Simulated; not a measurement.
# A workflow on CH5BO2 (SMILES COBO), part 2 of 2

**6. Overview of the runs**

```
run                                                        level      task  broken bond   partner  energy (Eh)  wall time
  1       B3LYP/def2-SVP (paw set gaussian, start density atoms)  optimise            –      base  -216.345943       14 s
  2      UB3LYP/def2-SVP (paw set gaussian, start density atoms)  optimise            –    cation  -215.961161      2 min
  3      UB3LYP/def2-SVP (paw set gaussian, start density atoms)  optimise            –     anion  -216.261727       76 s
  4      UB3LYP/def2-SVP (paw set gaussian, start density atoms)  optimise       (2, 1)  fragment  -176.391181       11 s
  5      UB3LYP/def2-SVP (paw set gaussian, start density atoms)  optimise       (2, 1)  fragment   -39.809410      1.7 s
  6      UB3LYP/def2-SVP (paw set gaussian, start density atoms)  optimise       (5, 1)  fragment  -215.682222       50 s
  7      UB3LYP/def2-SVP (paw set gaussian, start density atoms)  optimise       (3, 2)  fragment  -101.162639      5.1 s
  8      UB3LYP/def2-SVP (paw set gaussian, start density atoms)  optimise       (3, 2)  fragment  -114.962898       20 s
  9         PBE/def2-SVP (paw set gaussian, start density atoms)    energy            –      base  -216.076059      1.1 s
 10        UPBE/def2-SVP (paw set gaussian, start density atoms)    energy            –    cation  -215.702469      2.5 s
 11        UPBE/def2-SVP (paw set gaussian, start density atoms)    energy            –     anion  -215.995159      2.5 s
 12        UPBE/def2-SVP (paw set gaussian, start density atoms)    energy       (2, 1)  fragment  -176.185432      1.1 s
 13        UPBE/def2-SVP (paw set gaussian, start density atoms)    energy       (2, 1)  fragment   -39.740215     0.26 s
 14        UPBE/def2-SVP (paw set gaussian, start density atoms)    energy       (5, 1)  fragment    -0.498629     0.06 s
 15        UPBE/def2-SVP (paw set gaussian, start density atoms)    energy       (5, 1)  fragment  -215.417854      1.7 s
 16        UPBE/def2-SVP (paw set gaussian, start density atoms)    energy       (3, 2)  fragment  -101.031232     0.46 s
 17        UPBE/def2-SVP (paw set gaussian, start density atoms)    energy       (3, 2)  fragment  -114.822654      1.1 s
 18       B3LYP/def2-SVP (paw set gaussian, start density atoms)    energy            –      base  -216.345939      1.2 s
 19      UB3LYP/def2-SVP (paw set gaussian, start density atoms)    energy            –    cation  -215.961158      2.6 s
 20      UB3LYP/def2-SVP (paw set gaussian, start density atoms)    energy            –     anion  -216.261724      2.3 s
 21      UB3LYP/def2-SVP (paw set gaussian, start density atoms)    energy       (2, 1)  fragment  -176.391181      1.2 s
 22      UB3LYP/def2-SVP (paw set gaussian, start density atoms)    energy       (2, 1)  fragment   -39.809410     0.32 s
 23      UB3LYP/def2-SVP (paw set gaussian, start density atoms)    energy       (5, 1)  fragment    -0.501259     0.08 s
 24      UB3LYP/def2-SVP (paw set gaussian, start density atoms)    energy       (5, 1)  fragment  -215.682224      2.2 s
 25      UB3LYP/def2-SVP (paw set gaussian, start density atoms)    energy       (3, 2)  fragment  -101.162639     0.54 s
 26      UB3LYP/def2-SVP (paw set gaussian, start density atoms)    energy       (3, 2)  fragment  -114.962898      1.5 s
 27          HF/def2-SVP (paw set gaussian, start density atoms)    energy            –      base  -215.120055     0.48 s
 28         UHF/def2-SVP (paw set gaussian, start density atoms)    energy            –    cation  -214.759158        2 s
 29         UHF/def2-SVP (paw set gaussian, start density atoms)    energy            –     anion  -215.012515     0.89 s
 30         UHF/def2-SVP (paw set gaussian, start density atoms)    energy       (2, 1)  fragment  -175.488930     0.54 s
 31         UHF/def2-SVP (paw set gaussian, start density atoms)    energy       (2, 1)  fragment   -39.532747      0.1 s
 32         UHF/def2-SVP (paw set gaussian, start density atoms)    energy       (5, 1)  fragment    -0.499278     0.04 s
 33         UHF/def2-SVP (paw set gaussian, start density atoms)    energy       (5, 1)  fragment  -214.491350     0.73 s
 34         UHF/def2-SVP (paw set gaussian, start density atoms)    energy       (3, 2)  fragment  -100.610155     0.16 s
 35         UHF/def2-SVP (paw set gaussian, start density atoms)    energy       (3, 2)  fragment  -114.330898     0.47 s
 36         MP2/def2-SVP (paw set gaussian, start density atoms)    energy            –      base  -215.717617     0.85 s
 37        UMP2/def2-SVP (paw set gaussian, start density atoms)    energy            –    cation  -215.313533      2.3 s
 38        UMP2/def2-SVP (paw set gaussian, start density atoms)    energy            –     anion  -215.619826      1.4 s
 39        UMP2/def2-SVP (paw set gaussian, start density atoms)    energy       (2, 1)  fragment  -175.898154     0.59 s
 40        UMP2/def2-SVP (paw set gaussian, start density atoms)    energy       (2, 1)  fragment   -39.659373      0.1 s
 41         UHF/def2-SVP (paw set gaussian, start density atoms)    energy       (5, 1)  fragment    -0.499278     0.04 s
 42        UMP2/def2-SVP (paw set gaussian, start density atoms)    energy       (5, 1)  fragment  -215.057141      1.2 s
 43        UMP2/def2-SVP (paw set gaussian, start density atoms)    energy       (3, 2)  fragment  -100.864224     0.26 s
 44        UMP2/def2-SVP (paw set gaussian, start density atoms)    energy       (3, 2)  fragment  -114.617861     0.49 s
 45     wB97M-V/def2-SVP (paw set gaussian, start density atoms)    energy            –      base  -216.249474      5.4 s
 46   U-wB97M-V/def2-SVP (paw set gaussian, start density atoms)    energy            –    cation  -215.858295       12 s
 47   U-wB97M-V/def2-SVP (paw set gaussian, start density atoms)    energy            –     anion  -216.157979       11 s
 48   U-wB97M-V/def2-SVP (paw set gaussian, start density atoms)    energy       (2, 1)  fragment  -176.324017        6 s
 49   U-wB97M-V/def2-SVP (paw set gaussian, start density atoms)    energy       (2, 1)  fragment   -39.767603      1.4 s
 50   U-wB97M-V/def2-SVP (paw set gaussian, start density atoms)    energy       (5, 1)  fragment    -0.491712      0.2 s
 51   U-wB97M-V/def2-SVP (paw set gaussian, start density atoms)    energy       (5, 1)  fragment  -215.589825      9.6 s
 52   U-wB97M-V/def2-SVP (paw set gaussian, start density atoms)    energy       (3, 2)  fragment  -101.111600      1.8 s
 53   U-wB97M-V/def2-SVP (paw set gaussian, start density atoms)    energy       (3, 2)  fragment  -114.904171      6.6 s
 54     CCSD(T)/def2-SVP (paw set gaussian, start density atoms)    energy            –      base  -215.767342      5.4 s
 55    UCCSD(T)/def2-SVP (paw set gaussian, start density atoms)    energy            –    cation  -215.375904       21 s
 56    UCCSD(T)/def2-SVP (paw set gaussian, start density atoms)    energy            –     anion  -215.671680       19 s
 57    UCCSD(T)/def2-SVP (paw set gaussian, start density atoms)    energy       (2, 1)  fragment  -175.935783      3.3 s
 58    UCCSD(T)/def2-SVP (paw set gaussian, start density atoms)    energy       (2, 1)  fragment   -39.684263     0.51 s
 60    UCCSD(T)/def2-SVP (paw set gaussian, start density atoms)    energy       (5, 1)  fragment  -215.105089       14 s
 61    UCCSD(T)/def2-SVP (paw set gaussian, start density atoms)    energy       (3, 2)  fragment  -100.887423     0.77 s
 62    UCCSD(T)/def2-SVP (paw set gaussian, start density atoms)    energy       (3, 2)  fragment  -114.655766      1.6 s
 63      r2SCAN/def2-SVP (paw set gaussian, start density atoms)    energy            –      base  -216.216250      2.7 s
 64    U-r2SCAN/def2-SVP (paw set gaussian, start density atoms)    energy            –    cation  -215.836991      5.1 s
 65    U-r2SCAN/def2-SVP (paw set gaussian, start density atoms)    energy            –     anion  -216.136380      5.1 s
 66    U-r2SCAN/def2-SVP (paw set gaussian, start density atoms)    energy       (2, 1)  fragment  -176.294452      2.6 s
 67    U-r2SCAN/def2-SVP (paw set gaussian, start density atoms)    energy       (2, 1)  fragment   -39.780545     0.83 s
 68    U-r2SCAN/def2-SVP (paw set gaussian, start density atoms)    energy       (5, 1)  fragment    -0.499209     0.28 s
 69    U-r2SCAN/def2-SVP (paw set gaussian, start density atoms)    energy       (5, 1)  fragment  -215.558500      4.2 s
 70    U-r2SCAN/def2-SVP (paw set gaussian, start density atoms)    energy       (3, 2)  fragment  -101.101472      1.1 s
 71    U-r2SCAN/def2-SVP (paw set gaussian, start density atoms)    energy       (3, 2)  fragment  -114.896550      5.1 s
 72     PBE0-D4/def2-SVP (paw set gaussian, start density atoms)    energy            –      base  -216.095756      1.4 s
 73    UPBE0-D4/def2-SVP (paw set gaussian, start density atoms)    energy            –    cation  -215.710070      3.3 s
 74    UPBE0-D4/def2-SVP (paw set gaussian, start density atoms)    energy            –     anion  -216.014347      2.8 s
 75    UPBE0-D4/def2-SVP (paw set gaussian, start density atoms)    energy       (2, 1)  fragment  -176.191039      1.5 s
 76    UPBE0-D4/def2-SVP (paw set gaussian, start density atoms)    energy       (2, 1)  fragment   -39.753723     0.32 s
 77    UPBE0-D4/def2-SVP (paw set gaussian, start density atoms)    energy       (5, 1)  fragment    -0.500291     0.08 s
 78    UPBE0-D4/def2-SVP (paw set gaussian, start density atoms)    energy       (5, 1)  fragment  -215.434414      2.7 s
 79    UPBE0-D4/def2-SVP (paw set gaussian, start density atoms)    energy       (3, 2)  fragment  -101.039677     0.55 s
 80    UPBE0-D4/def2-SVP (paw set gaussian, start density atoms)    energy       (3, 2)  fragment  -114.832499        2 s
 81       SVWN5/def2-SVP (paw set gaussian, start density atoms)    energy            –      base  -214.597181     0.73 s
 82      USVWN5/def2-SVP (paw set gaussian, start density atoms)    energy            –    cation  -214.219016      1.4 s
 83      USVWN5/def2-SVP (paw set gaussian, start density atoms)    energy            –     anion  -214.515530      1.1 s
 84      USVWN5/def2-SVP (paw set gaussian, start density atoms)    energy       (2, 1)  fragment  -175.019647     0.67 s
 85      USVWN5/def2-SVP (paw set gaussian, start density atoms)    energy       (2, 1)  fragment   -39.394242     0.24 s
 86      USVWN5/def2-SVP (paw set gaussian, start density atoms)    energy       (5, 1)  fragment    -0.477468     0.06 s
 87      USVWN5/def2-SVP (paw set gaussian, start density atoms)    energy       (5, 1)  fragment  -213.942883      1.1 s
 88      USVWN5/def2-SVP (paw set gaussian, start density atoms)    energy       (3, 2)  fragment  -100.315459     0.36 s
 89      USVWN5/def2-SVP (paw set gaussian, start density atoms)    energy       (3, 2)  fragment  -114.027399     0.81 s
 90      B2PLYP/def2-SVP (paw set gaussian, start density atoms)    energy            –      base  -216.128889      2.4 s
 91     UB2PLYP/def2-SVP (paw set gaussian, start density atoms)    energy            –    cation  -215.739868      4.8 s
 92     UB2PLYP/def2-SVP (paw set gaussian, start density atoms)    energy            –     anion  -216.037168      3.6 s
 93     UB2PLYP/def2-SVP (paw set gaussian, start density atoms)    energy       (2, 1)  fragment  -176.225702        2 s
 94     UB2PLYP/def2-SVP (paw set gaussian, start density atoms)    energy       (2, 1)  fragment   -39.753624     0.36 s
 95     UB2PLYP/def2-SVP (paw set gaussian, start density atoms)    energy       (5, 1)  fragment    -0.497926     0.08 s
 96     UB2PLYP/def2-SVP (paw set gaussian, start density atoms)    energy       (5, 1)  fragment  -215.468363      3.6 s
 97     UB2PLYP/def2-SVP (paw set gaussian, start density atoms)    energy       (3, 2)  fragment  -101.059829     0.77 s
 98     UB2PLYP/def2-SVP (paw set gaussian, start density atoms)    energy       (3, 2)  fragment  -114.843621        2 s
 99     RPA@PBE/def2-SVP (paw set gaussian, start density atoms)    energy            –      base  -216.032736      2.1 s
100     RPA@PBE/def2-SVP (paw set gaussian, start density atoms)    energy            –    cation  -215.642183      6.3 s
101     RPA@PBE/def2-SVP (paw set gaussian, start density atoms)    energy            –     anion  -215.944043      5.1 s
102     RPA@PBE/def2-SVP (paw set gaussian, start density atoms)    energy       (2, 1)  fragment  -176.120073      2.7 s
103     RPA@PBE/def2-SVP (paw set gaussian, start density atoms)    energy       (2, 1)  fragment   -39.768586     0.46 s
104     RPA@PBE/def2-SVP (paw set gaussian, start density atoms)    energy       (5, 1)  fragment    -0.512310      0.1 s
105     RPA@PBE/def2-SVP (paw set gaussian, start density atoms)    energy       (5, 1)  fragment  -215.356095        3 s
106     RPA@PBE/def2-SVP (paw set gaussian, start density atoms)    energy       (3, 2)  fragment  -101.010939     0.85 s
107     RPA@PBE/def2-SVP (paw set gaussian, start density atoms)    energy       (3, 2)  fragment  -114.806261      2.6 s
108   CAM-B3LYP/def2-SVP (paw set gaussian, start density atoms)    energy            –      base  -216.250072      1.8 s
109  UCAM-B3LYP/def2-SVP (paw set gaussian, start density atoms)    energy            –    cation  -215.859763      4.2 s
110  UCAM-B3LYP/def2-SVP (paw set gaussian, start density atoms)    energy            –     anion  -216.164241      3.6 s
111  UCAM-B3LYP/def2-SVP (paw set gaussian, start density atoms)    energy       (2, 1)  fragment  -176.320566      2.5 s
112  UCAM-B3LYP/def2-SVP (paw set gaussian, start density atoms)    energy       (2, 1)  fragment   -39.778148     0.48 s
113  UCAM-B3LYP/def2-SVP (paw set gaussian, start density atoms)    energy       (5, 1)  fragment    -0.497895      0.1 s
114  UCAM-B3LYP/def2-SVP (paw set gaussian, start density atoms)    energy       (5, 1)  fragment  -215.588708      3.3 s
115  UCAM-B3LYP/def2-SVP (paw set gaussian, start density atoms)    energy       (3, 2)  fragment  -101.113535     0.89 s
116  UCAM-B3LYP/def2-SVP (paw set gaussian, start density atoms)    energy       (3, 2)  fragment  -114.909977      1.7 s
```

**7. Results**

The summary covers parts 1 to 2.

```
                                                                                                                                        quantity          value
                                                                                                                     CH3O, run 116: total energy  -114.90998 Eh
                                                                                                                             CH3O, run 116: ⟨S²⟩          0.753
                      adiabatic electron affinity (to the doublet anion, shapes relaxed at B3LYP/def2-SVP, no zero-point term), CCSD(T)/def2-SVP      -2.603 eV
                       adiabatic electron affinity (to the doublet anion, shapes relaxed at B3LYP/def2-SVP, no zero-point term), B2PLYP/def2-SVP      -2.496 eV
    dissociation energy of the H5–C1 bond into doublet H and doublet CH4BO2 (shapes relaxed at B3LYP/def2-SVP, no zero-point term), PBE/def2-SVP       4.342 eV
 dissociation energy of the O2–C1 bond into doublet BH2O2 and doublet CH3 (shapes relaxed at B3LYP/def2-SVP, no zero-point term), B3LYP/def2-SVP       3.955 eV
    dissociation energy of the B3–O2 bond into doublet BH2O and doublet CH3O (shapes relaxed at B3LYP/def2-SVP, no zero-point term), HF/def2-SVP       4.871 eV
 dissociation energy of the O2–C1 bond into doublet BH2O2 and doublet CH3 (shapes relaxed at B3LYP/def2-SVP, no zero-point term), SVWN5/def2-SVP       4.988 eV
dissociation energy of the O2–C1 bond into doublet BH2O2 and doublet CH3 (shapes relaxed at B3LYP/def2-SVP, no zero-point term), B2PLYP/def2-SVP       4.070 eV
dissociation energy of the B3–O2 bond into doublet BH2O and doublet CH3O (shapes relaxed at B3LYP/def2-SVP, no zero-point term), B2PLYP/def2-SVP       6.135 eV
```

In words: At CCSD(T)/def2-SVP: the adiabatic electron affinity (to the doublet anion, shapes relaxed at B3LYP/def2-SVP, no zero-point term) is −2.60 eV (−60 kcal/mol). A negative value puts this state of the anion above the relaxed parent: the electron is not bound at this level, and such a value depends on the basis. At B2PLYP/def2-SVP: the adiabatic electron affinity (to the doublet anion, shapes relaxed at B3LYP/def2-SVP, no zero-point term) is −2.50 eV (−58 kcal/mol). At PBE/def2-SVP: the dissociation energy of the H5–C1 bond into doublet H and doublet CH4BO2 (shapes relaxed at B3LYP/def2-SVP, no zero-point term) is 4.34 eV (419 kJ/mol). At B3LYP/def2-SVP: the dissociation energy of the O2–C1 bond into doublet BH2O2 and doublet CH3 (shapes relaxed at B3LYP/def2-SVP, no zero-point term) is 3.96 eV (382 kJ/mol). At HF/def2-SVP: the dissociation energy of the B3–O2 bond into doublet BH2O and doublet CH3O (shapes relaxed at B3LYP/def2-SVP, no zero-point term) is 4.87 eV (112 kcal/mol). Totals of different functionals can't be ranked against each other. All runs together took 9.4 min, the longest 2 min.

Hardware used for the timed runs behind this: one thread of AMD EPYC 7R13 (Zen 3). The hosts were shared with other jobs. The program was a development build.
